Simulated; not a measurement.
Working through vertical energies of changing the electron count of C2H6OSi, SMILES CC(=O)[SiH3]

Program: the program's Python interface.

Notebook, run cell by cell (the value of a cell's last expression is shown):

In [1]:
```python
import dft as az

BASIS = "cc-pVDZ"
XC = "B3LYP"
```

In [2]:
```python
def total_energy(molecule, charge=0, unpaired=0):
    calc = molecule.calculation().basis(gaussian=BASIS).functional(XC)
    if charge:
        calc = calc.charge(charge)
    if unpaired:
        calc = calc.spin("collinear", total=unpaired)
    report = calc.run(threads=1, backend="cpu").report
    if report["published_state_doubts"]:
        print("  doubts:", report["published_state_doubts"])
    return report["free_energy_ev"]
```

In [3]:
```python
system = (
    az.Crystal.molecule()
    .atom("C", (-0.7078, 1.0124, -0.6661))
    .atom("C", (-0.1213, -0.3024, -0.6743))
    .atom("O", (-0.1496, -1.0571, -1.6492))
    .atom("Si", (0.81, -0.8656, 0.8994))
    .atom("H", (-0.0032, 1.8226, -0.5091))
    .atom("H", (-1.2056, 1.2579, -1.6598))
    .atom("H", (-1.5182, 1.1091, 0.0817))
    .atom("H", (0.1507, -2.0884, 1.4598))
    .atom("H", (0.6369, 0.1894, 1.9985))
    .atom("H", (2.1912, -1.1291, 0.7222))
)
```

In [4]:
```python
# total-energy differences at one geometry
parent = total_energy(system, 0, 0)
cation = total_energy(system, 1, 1)
print(f"E(N)   = {parent:.5f} eV")
print(f"E(N-1) = {cation:.5f} eV  (1 unpaired)")
print(f"vertical ionisation energy {cation - parent:.3f} eV")
```
```text
E(N)   = -12096.30217 eV
E(N-1) = -12087.15127 eV  (1 unpaired)
vertical ionisation energy 9.151 eV
```

At this unrelaxed geometry removing an electron costs 9.15 eV.

Reading the output:
- Total energies depend on the basis set; only differences at equal settings carry meaning.
- The geometry is a force-field or estimated start, not a minimum of this method, and the basis set is short of its limit. All parts are taken at fixed geometry, without zero-point energy. At an unrelaxed start these energies can be a whole eV from those at the minimum, and a small affinity can change sign.
- b3lyp holds the VWN-RPA fit, as in Gaussian; the form of ORCA and Turbomole is b3lyp5.
- Run time: 8 s on 1 thread of Arm Neoverse V1 (shared host), peak memory 0.27 GiB.
